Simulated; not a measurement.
# Arsenic, fcc: r²SCAN0 after r²SCAN

How do the levels change when part of the exchange is made exact, and what does it cost? Spin polarisation is left out. The cell comes from an earlier r²SCAN relaxation. Exact exchange is dear, so the k-mesh is coarse, and r²SCAN is run on the same mesh for comparison.

Program: an electronic-structure code. Level of theory: DFT, plane waves (500 eV) with PBE-made PAW files, scalar-relativistic; functionals as named at each step. These are calculated values, not measurements.

### Step 1. The system as given

Symmetry: Fm-3m, No. 225, cubic system. The conventional cell has a = 4.244 Å, b = 4.244 Å, c = 4.244 Å, α = 90.00°, β = 90.00°, γ = 90.00°. As (site symmetry m-3m) has 12 As at 3.00 Å as nearest neighbours.

As a file:

```cif
data_structure
_symmetry_space_group_name_H-M 'Fm-3m'
_symmetry_Int_Tables_number 225
_cell_length_a 4.2437
_cell_length_b 4.2437
_cell_length_c 4.2437
_cell_angle_alpha 90.000
_cell_angle_beta 90.000
_cell_angle_gamma 90.000
_cell_volume 76.42
loop_
_atom_site_label
_atom_site_type_symbol
_atom_site_symmetry_multiplicity
_atom_site_Wyckoff_symbol
_atom_site_fract_x
_atom_site_fract_y
_atom_site_fract_z
_atom_site_occupancy
As1 As 4 a 0.00000 0.00000 0.00000 1
```

### Step 2. r²SCAN on the coarse mesh

The run with r²SCAN.

input.yaml

```yaml
crystal:
  lattice:
    - [0.0, 2.121845742, 2.121845742]
    - [2.121845742, 0.0, 2.121845742]
    - [2.121845742, 2.121845742, 0.0]
  atoms:
    - { symbol: As, position: [0.0, 0.0, 0.0] }
hamiltonian:
  xc: r2scan
  pseudopotentials:
    kind: paw
    paw:
      As: "pseudopotentials/As.paw"
basis:
  ecutwfc: 500
  fft_grid_basis: typed
kpoints:
  mp_grid: { grid: [7, 7, 7], shift: [0, 0, 0] }
magnetization:
  spin_polarized: false
scf:
  occupations: { method: fermi_dirac, width: 0.1 }
```

The run is started by

```console
> dft run input.yaml --threads 4 --pin off --max-ram 8192MiB --backend cpu --events-out ev --progress --plain --runs-dir out
```

The program printed:

```text
Warning: RAYON_NUM_THREADS=4 ignored (pool sized by the plan → 4); use --threads N
Engine: dft, aarch64-unknown-linux-gnu
Pseudopotentials: kind: paw
Pseudopotential: As, paw, valence charge 15, recommended cutoff 500 eV (meta_gga), <dir>
Functional definition: r2SCAN
  parameter k0 = 0.174
  parameter k1 = 0.065
  parameter a1 = 4.9479
  exchange = r2scan_x(k0 = k0, k1 = k1, a1 = a1)
  correlation = r2scan_c
Crystal: 1 atoms, lattice volume = 19.106 Å³
Basis set: ecut = 500 eV, 531 PW (Γ), exchange–correlation on 96×96×96 points (64 copies of the dense FFT grid, shifted against one another)
Bands: 12, of which v1, the nominal top of the filled ones, is band 8 counted from 1 (7 counted from 0)
Symmetry: 48 space group operations
Space group: Fm-3m (ITA 225), of the structure as read, at distance tolerance 2.7e-5 Å
k-points: 20 of 343
Non-local potential: As, projectors of the file, l = 0: 2, l = 1: 2, l = 2: 3, l = 3: 1
PAW form: soft (Blöchl's): semilocal exchange-correlation on the pseudo side does not see the compensation charge
PAW frozen core: As, regenerated for the run's functional (the file was generated under x = pbe(κ = 0.804, μ = 0.2195149727645171), c = pbe(β = 0.06672455060314922))
PAW one-centre angular grid: As, 590 points (default); XC on 160 Gauss nodes
Initial density: superposition of atomic densities (neutral atoms: chi_scale 0, normalization atom), corrected by the library's trained network
Initial wavefunctions: pseudopotential atomic-orbital guess
Functional: x = r2scan, c = r2scan; τ floored in thin density (d = 2e-4 eV/Å³)
SCF iter   1: F=—  HF=-4863.814865 eV  |F-HF|=—  |Δ(HF+E_count)|=         —  Δρ=2.15e-3  dr2=2.81e-4  dr2_τ=4.91e-4  ethr=1.77e-3  ⟨swp⟩=5.1  Hψ=1385  notcnv=0
preconditioner: auto → none  [metal: Δε(μ)=0.092 eV  Ē_g=15.831 eV  σ=0.100 eV  W_gap=0.22  n_scr=8 (ndim 8)  ℏωp=19.0 eV  f_vac=0.000  D(μ)=1.37/eV (n_scr^D=14)  sad-step TF]
SCF iter   2: F=—  HF=-4863.820566 eV  |F-HF|=—  |Δ(HF+E_count)|=   5.70e-3  Δρ=1.15e-3  dr2=1.01e-4  dr2_τ=4.54e-6  ethr=1.87e-6  ⟨swp⟩=2.0  Hψ=632  notcnv=0  defer=8
SCF iter   3: F=—  HF=-4863.820723 eV  |F-HF|=—  |Δ(HF+E_count)|=   1.56e-4  Δρ=5.01e-4  dr2=1.94e-5  dr2_τ=1.12e-6  ethr=6.73e-7  ⟨swp⟩=2.0  Hψ=377  notcnv=0  defer=8
SCF iter   4: F=—  HF=-4863.820761 eV  |F-HF|=—  |Δ(HF+E_count)|=   3.86e-5  Δρ=5.87e-5  dr2=6.59e-7  dr2_τ=1.04e-8  ethr=1.30e-7  ⟨swp⟩=2.9  Hψ=372  notcnv=0  defer=8
iter 5 did not close the SCF: its close was put off for the readings that it lacked (scf_convergence_deferred on its scf_iter line)
SCF iter   5: F=-4863.820762 eV  HF=-4863.820762 eV  |F-HF|=2.08e-8  |Δ(HF+E_count)|=   3.63e-7  Δρ=1.41e-5  dr2=3.35e-8  dr2_τ=4.34e-10  ethr=4.39e-9  ⟨swp⟩=2.0  Hψ=378  notcnv=0  defer=8
SCF iter   6: F=-4863.820762 eV  HF=-4863.820762 eV  |F-HF|=4.06e-10  |Δ(HF+E_count)|=   3.62e-8  Δρ=1.21e-6  dr2=2.48e-10  dr2_τ=4.35e-12  ethr=2.24e-10  ⟨swp⟩=1.0  Hψ=696  notcnv=0
SCF 1 converged in 6 iterations: F = -4863.820762 eV  dr2 = 2.48e-10
SCF converged after 6 iterations
Free energy (F): -4863.820762 eV
Harris-Foulkes:  -4863.820762 eV  (|F-HF|=4.06e-10)
Internal energy: -4863.780437 eV  (E = F + TS)
E sigma→0 (E₀):  -4863.800599 eV
Entropy (-TS):   -0.040325 eV (-40.325 meV/atom)
Fermi energy:    12.090515 eV
--- Per-component energies (eV) ---
  E_band       = -217.979447
  E_kinetic    = 101.703443
  E_local      = -1454.317391  (includes V_loc(G=0)·N_el)
  E_nonlocal   = -670.630699
  E_hartree    = 831.405573
  E_xc         = -73.853532
  E_vxc        = -84.399214  (∫ρ·V_xc dr)
  E_paw        = -1846.433983  (= ΣΔE_a)
  E_vpaw       = 222.182438  (= ΣTr[D̂ρ^β])
  E_aug_tail   = -0.000007  (compensation charges beyond the density's cutoff)
  E_vtau       = 4.669973  (kinetic-family band-sum trace: ∫τ·v_τ [+ j·A + Jᵃ·Aᵃ] dr)
  E_ewald      = -1750.196433
  E_core_change = -1.457408  (= ΣΔE_core)
  E_smearing   = -0.040325  (= −TS)
  E_closure    = 0.000000  (closes the sum)
  Σ components = -4863.820762   (vs F -4863.820762, Δ=0.00e0)
```

Run time: 0.37 s. Hardware: 4 threads of Arm Neoverse V2, shared host; peak memory 0.28 GiB.

### Step 3. r²SCAN0 on the coarse mesh

The run with r²SCAN0.

input.yaml: that of step 2 with these lines changed.

```diff
@@ -8,3 +8,3 @@
 hamiltonian:
-  xc: r2scan
+  xc: r2scan0
   pseudopotentials:
```

The run is started by

```console
> dft run input.yaml --threads 4 --pin off --max-ram 8192MiB --backend cpu --events-out ev --progress --plain --runs-dir out
```

The program printed:

```text
Warning: RAYON_NUM_THREADS=4 ignored (pool sized by the plan → 4); use --threads N
[... 3 set-up lines as earlier in the session ...]
Functional definition: r2SCAN0
  parameter a = 0.25
[... 3 set-up lines as earlier in the session ...]
  exchange = (1 - a)*r2scan_x(k0 = k0, k1 = k1, a1 = a1) + a*exact_x
[... 1 set-up line as earlier in the session ...]
Crystal: 1 atoms, lattice volume = 19.106 Å³
Basis set: ecut = 500 eV, 531 PW (Γ), exchange–correlation on 96×96×96 points (64 copies of the dense FFT grid, shifted against one another)
Bands: 12, of which v1, the nominal top of the filled ones, is band 8 counted from 1 (7 counted from 0)
[... 2 set-up lines as earlier in the session ...]
k-points: 20 of 343
[... 2 set-up lines as earlier in the session ...]
PAW frozen core: As, regenerated for the run's functional, and the local potential with it (the file was generated under x = pbe(κ = 0.804, μ = 0.2195149727645171), c = pbe(β = 0.06672455060314922))
[... 3 set-up lines as earlier in the session ...]
Functional: x = r2scan, c = r2scan; τ floored in thin density (d = 2e-4 eV/Å³), warm-up for x = 0.75 r2scan + 0.25 exact, c = r2scan; τ floored in thin density (d = 2e-4 eV/Å³)
SCF iter   1: F=—  HF=-4863.814417 eV  |F-HF|=—  |Δ(HF+E_count)|=         —  Δρ=2.35e-3  dr2=3.21e-4  dr2_τ=4.91e-4  ethr=1.77e-3  ⟨swp⟩=7.1  Hψ=1009  notcnv=0
preconditioner: auto → none  [metal: Δε(μ)=0.092 eV  Ē_g=15.834 eV  σ=0.100 eV  W_gap=0.21  n_scr=8 (ndim 8)  ℏωp=19.0 eV  f_vac=0.000  D(μ)=1.37/eV (n_scr^D=14)  sad-step TF]
SCF iter   2: F=—  HF=-4863.820478 eV  |F-HF|=—  |Δ(HF+E_count)|=   6.06e-3  Δρ=1.09e-3  dr2=8.86e-5  dr2_τ=4.67e-6  ethr=2.14e-6  ⟨swp⟩=4.1  Hψ=745  notcnv=0  defer=1
SCF iter   3: F=—  HF=-4863.820648 eV  |F-HF|=—  |Δ(HF+E_count)|=   1.70e-4  Δρ=5.37e-4  dr2=2.31e-5  dr2_τ=1.32e-6  ethr=5.91e-7  ⟨swp⟩=3.0  Hψ=441  notcnv=0
iter 4 solved again at ethr=4.20e-10 eV; its pass at ethr=1.54e-7 eV (dr2=6.30e-8 eV) is discarded
SCF iter   4: F=—  HF=-4863.820697 eV  |F-HF|=—  |Δ(HF+E_count)|=   4.85e-5  Δρ=3.56e-5  dr2=9.76e-8  dr2_τ=2.28e-9  ethr=4.20e-10  ⟨swp⟩=4.0  Hψ=1054  notcnv=0
eigensolver tolerance schedule calibrated: the retry pair's looser diagonalisation under-reported the residual by θ = 0.35 (0.14/decade); ethr = c·dr2/N_el runs at the constant in force after the calibration composes with the one it found (an armed cap, an earlier calibration), c = 5.2e-2
SCF iter   5: F=—  HF=-4863.820697 eV  |F-HF|=—  |Δ(HF+E_count)|=   4.69e-8  Δρ=5.22e-6  dr2=3.93e-9  dr2_τ=5.58e-11  ethr=3.41e-10  ⟨swp⟩=3.0  Hψ=536  notcnv=0
SCF iter   6: F=-4863.820697 eV  HF=-4863.820697 eV  |F-HF|=1.15e-10  |Δ(HF+E_count)|=   1.28e-9  Δρ=9.61e-7  dr2=2.01e-10  dr2_τ=4.91e-12  ethr=1.38e-11  ⟨swp⟩=4.0  Hψ=577  notcnv=0
SCF 1 converged in 6 iterations: F = -4863.820697 eV  dr2 = 2.01e-10
Initial density: handed on by an earlier stage of this run
Initial wavefunctions: those handed on with the density
Functional: x = 0.75 r2scan + 0.25 exact, c = r2scan; τ floored in thin density (d = 2e-4 eV/Å³)
Frozen-core exchange: fock
iter 1 solved again at ethr=9.40e-6 eV; its pass at ethr=1.00e-1 eV (dr2=2.69e-3 eV) is discarded
SCF iter   1: F=—  HF=-4862.771113 eV  |F-HF|=—  |Δ(HF+E_count)|=         —  Δρ=5.96e-3  dr2=4.89e-3  dr2_τ=1.57e-4  ethr=9.40e-6  ⟨swp⟩=4.2  Hψ=1348  notcnv=0
preconditioner: auto → none  [metal: Δε(μ)=0.168 eV  Ē_g=17.720 eV  σ=0.100 eV  W_gap=0.38  n_scr=8 (ndim 8)  ℏωp=19.0 eV  f_vac=0.000  D(μ)=1.12/eV (n_scr^D=14)]
SCF iter   2: F=—  HF=-4862.768553 eV  |F-HF|=—  |Δ(HF+E_count)|=   2.56e-3  Δρ=2.62e-3  dr2=2.42e-3  dr2_τ=8.81e-6  ethr=9.40e-6  ⟨swp⟩=3.0  Hψ=507  notcnv=0
SCF iter   3: F=—  HF=-4862.768586 eV  |F-HF|=—  |Δ(HF+E_count)|=   3.33e-5  Δρ=7.52e-4  dr2=1.72e-3  dr2_τ=8.37e-7  ethr=2.64e-6  ⟨swp⟩=2.4  Hψ=394  notcnv=0
SCF iter   4: F=—  HF=-4862.768605 eV  |F-HF|=—  |Δ(HF+E_count)|=   1.88e-5  Δρ=4.09e-5  dr2=1.53e-7  dr2_τ=4.30e-9  ethr=2.02e-7  ⟨swp⟩=3.0  Hψ=493  notcnv=0
SCF iter   5: F=-4862.768606 eV  HF=-4862.768606 eV  |F-HF|=4.23e-8  |Δ(HF+E_count)|=   5.72e-7  Δρ=1.07e-5  dr2=9.00e-9  dr2_τ=2.17e-10  ethr=5.36e-10  ⟨swp⟩=4.1  Hψ=780  notcnv=0
SCF 2 converged in 5 iterations: F = -4862.768606 eV  dr2 = 9.00e-9
hybrid outer 1: dexx = +4.391e-3 eV, tail = 4.92e-3 eV
Frozen-core exchange: fock
SCF iter   1: F=—  HF=-4862.774442 eV  |F-HF|=—  |Δ(HF+E_count)|=         —  Δρ=6.63e-4  dr2=4.07e-4  dr2_τ=1.77e-6  ethr=1.64e-4  ⟨swp⟩=2.0  Hψ=480  notcnv=0
preconditioner: auto → none  [metal: Δε(μ)=0.237 eV  Ē_g=17.731 eV  σ=0.100 eV  W_gap=0.50  n_scr=8 (ndim 8)  ℏωp=19.0 eV  f_vac=0.000  D(μ)=0.91/eV (n_scr^D=8)]
iter 2 solved again at ethr=1.35e-8 eV; its pass at ethr=4.98e-7 eV (dr2=2.03e-6 eV) is discarded
SCF iter   2: F=—  HF=-4862.774436 eV  |F-HF|=—  |Δ(HF+E_count)|=   5.34e-6  Δρ=1.07e-4  dr2=3.37e-4  dr2_τ=1.64e-8  ethr=1.35e-8  ⟨swp⟩=2.0  Hψ=950  notcnv=0  defer=1
SCF iter   3: F=-4862.775400 eV  HF=-4862.775399 eV  |F-HF|=1.48e-6  |Δ(HF+E_count)|=   9.62e-4  Δρ=1.42e-4  dr2=7.29e-5  dr2_τ=2.87e-8  ethr=1.35e-8  ⟨swp⟩=4.0  Hψ=557  notcnv=0
SCF 3 stopped early in 3 iterations: F = -4862.775400 eV  dr2 = 7.29e-5
hybrid outer 2: dexx = +1.377e-3 eV, tail = 1.71e-3 eV, Δε = 1.39e-1 eV (about 3.05e-2 eV left of the loop's levels)
Frozen-core exchange: fock
SCF iter   1: F=—  HF=-4862.775545 eV  |F-HF|=—  |Δ(HF+E_count)|=         —  Δρ=1.02e-4  dr2=1.59e-5  dr2_τ=1.64e-8  ethr=4.92e-6  ⟨swp⟩=2.1  Hψ=482  notcnv=0
preconditioner: auto → none  [insulator: Δε(μ)=0.325 eV  Ē_g=17.736 eV  σ=0.100 eV  W_gap=0.60  n_scr=8 (ndim 8)  ℏωp=19.0 eV  f_vac=0.000  D(μ)=0.75/eV (n_scr^D=8)]
SCF iter   2: F=—  HF=-4862.775655 eV  |F-HF|=—  |Δ(HF+E_count)|=   1.10e-4  Δρ=6.77e-5  dr2=2.92e-6  dr2_τ=8.04e-9  ethr=9.45e-9  ⟨swp⟩=3.0  Hψ=431  notcnv=0  defer=1
SCF iter   3: F=—  HF=-4862.775656 eV  |F-HF|=—  |Δ(HF+E_count)|=   2.13e-7  Δρ=2.61e-5  dr2=2.37e-6  dr2_τ=1.85e-9  ethr=4.49e-9  ⟨swp⟩=2.0  Hψ=390  notcnv=0
SCF iter   4: F=—  HF=-4862.775665 eV  |F-HF|=—  |Δ(HF+E_count)|=   8.92e-6  Δρ=2.60e-5  dr2=2.00e-7  dr2_τ=1.33e-9  ethr=7.09e-10  ⟨swp⟩=3.7  Hψ=522  notcnv=0  defer=1
iter 5 solved again at ethr=2.49e-12 eV; its pass at ethr=5.98e-10 eV (dr2=3.73e-10 eV) is discarded
SCF iter   5: F=—  HF=-4862.775665 eV  |F-HF|=—  |Δ(HF+E_count)|=   1.68e-8  Δρ=2.01e-6  dr2=1.11e-7  dr2_τ=2.31e-11  ethr=2.49e-12  ⟨swp⟩=4.0  Hψ=1093  notcnv=0
Mixer restart at iter 5: flushing history
eigensolver tolerance schedule: the retry pair's looser diagonalisation over-reported the residual by 0.14 of it (diagonalisation noise at 0.15 of the residual, at the tolerance the schedule requests for it); recorded, not acted on — ethr = c·dr2/N_el stays at c = 1.0e-1
SCF iter   6: F=-4862.775665 eV  HF=-4862.775665 eV  |F-HF|=7.29e-10  |Δ(HF+E_count)|=   2.44e-7  Δρ=2.05e-6  dr2=5.49e-8  dr2_τ=8.25e-12  ethr=2.17e-12  ⟨swp⟩=3.5  Hψ=574  notcnv=0  defer=1
SCF 4 converged in 6 iterations: F = -4862.775665 eV  dr2 = 5.49e-8
hybrid outer 3: dexx = +8.716e-5 eV, tail = 2.03e-7 eV, Δε = 3.78e-2 eV (about 1.48e-3 eV left of the loop's levels)
hybrid SCF converged: 3 outer / 14 inner (+6 warm-up), last move |dexx| = 8.72e-5 eV, tail = 2.03e-7 eV
Stability not checked: this state was not tested for a lower state beside it, because the functional holds exact exchange (a hybrid, or Hartree-Fock), whose exchange loop this test does not read (fock_operator; see scf.lower_state_search)
Free energy (F): -4862.775665 eV
Frozen-core exchange: fock
Harris-Foulkes:  -4862.775665 eV  (|F-HF|=7.29e-10)
Internal energy: -4862.752783 eV  (E = F + TS)
E sigma→0 (E₀):  -4862.764224 eV
Entropy (-TS):   -0.022882 eV (-22.882 meV/atom)
Fermi energy:    12.085369 eV
--- Per-component energies (eV) ---
  E_band       = -264.455772
  E_kinetic    = 100.502343
  E_local      = -1452.808284  (includes V_loc(G=0)·N_el)
  E_nonlocal   = -671.154935
  E_hartree    = 830.811134
  E_xc         = -57.395846
  E_vxc        = -64.454422  (∫ρ·V_xc dr)
  E_exx        = -66.868468  (= α·E_x^exact, valence–valence)
  E_paw        = -1793.894549  (= ΣΔE_a)
  E_vpaw       = 292.503930  (= ΣTr[D̂ρ^β])
  E_aug_tail   = -0.000007  (compensation charges beyond the density's cutoff)
  E_vtau       = 3.071815  (kinetic-family band-sum trace: ∫τ·v_τ [+ j·A + Jᵃ·Aᵃ] dr)
  E_ewald      = -1750.196433
  E_core_change = -1.747736  (= ΣΔE_core)
  E_smearing   = -0.022882  (= −TS)
  E_closure    = 0.000000  (closes the sum)
  Σ components = -4862.775665   (vs F -4862.775665, Δ=0.00e0)
--- Band table (eV; the first three rows and the last of 20) ---
  k-point 0: bands = ["-28.8768", "-28.8768", "-28.8768", "-28.8560", "-28.8560", "-5.5326", "19.5124", "19.5124", "19.5124", "26.5736"]
  k-point 1: bands = ["-28.8761", "-28.8732", "-28.8732", "-28.8555", "-28.8555", "-4.9898", "15.7998", "18.9567", "18.9567", "25.2054"]
  k-point 2: bands = ["-28.8745", "-28.8714", "-28.8714", "-28.8482", "-28.8482", "-3.3796", "9.5949", "18.0895", "18.0895", "24.1640"]
  k-point 19: bands = ["-28.8763", "-28.8643", "-28.8581", "-28.8482", "-28.8354", "1.8804", "7.2037", "7.5742", "11.7088", "23.2665"]
  guard bands above this table: 2 of the run's 12 bands. The solve was not asked for them (output.publish_guard_bands: true or output.eigenvalues: true publishes all)
```

Wall time 3.9 s (4 threads of Arm Neoverse V2, shared host); peak memory 0.95 GiB.

### Step 4. The functionals compared

| functional | gap on the mesh | Fermi energy (eV) | SCF cycles | exchange loops | CPU time |
| --- | --- | --- | --- | --- | --- |
| r²SCAN | none (levels filled in part) | 12.091 | 6 | - | 0.91 s |
| r²SCAN0 | none (levels filled in part) | 12.085 | 20 | 3 | 13 s |

### Step 5. What came out

| quantity | value |
| --- | --- |
| r²SCAN: gap | none (levels filled in part) |
| r²SCAN0: gap | none (levels filled in part) |
| r²SCAN0: SCF cycles, exchange loops | 20, 3 |
| r²SCAN0: CPU time over that of r²SCAN | 14 |
| r²SCAN0: relative to grey arsenic (A7) | +929 meV/atom |

Neither r²SCAN nor r²SCAN0 shows a clean gap on this mesh. The hybrid took 14 times as much CPU time as r²SCAN on the same settings. r²SCAN0 needed 3 outer loops of the exchange operator. The dense-mesh value adds -22.7 meV/atom, the change that r²SCAN shows between the coarse mesh and its own dense run (not shown). Under r²SCAN0 it lies 929 meV/atom above grey arsenic (A7) (computed apart in the same way); on such meshes a few tens of meV are uncertain for metals. The total energies in the logs cannot be compared from one functional to another.
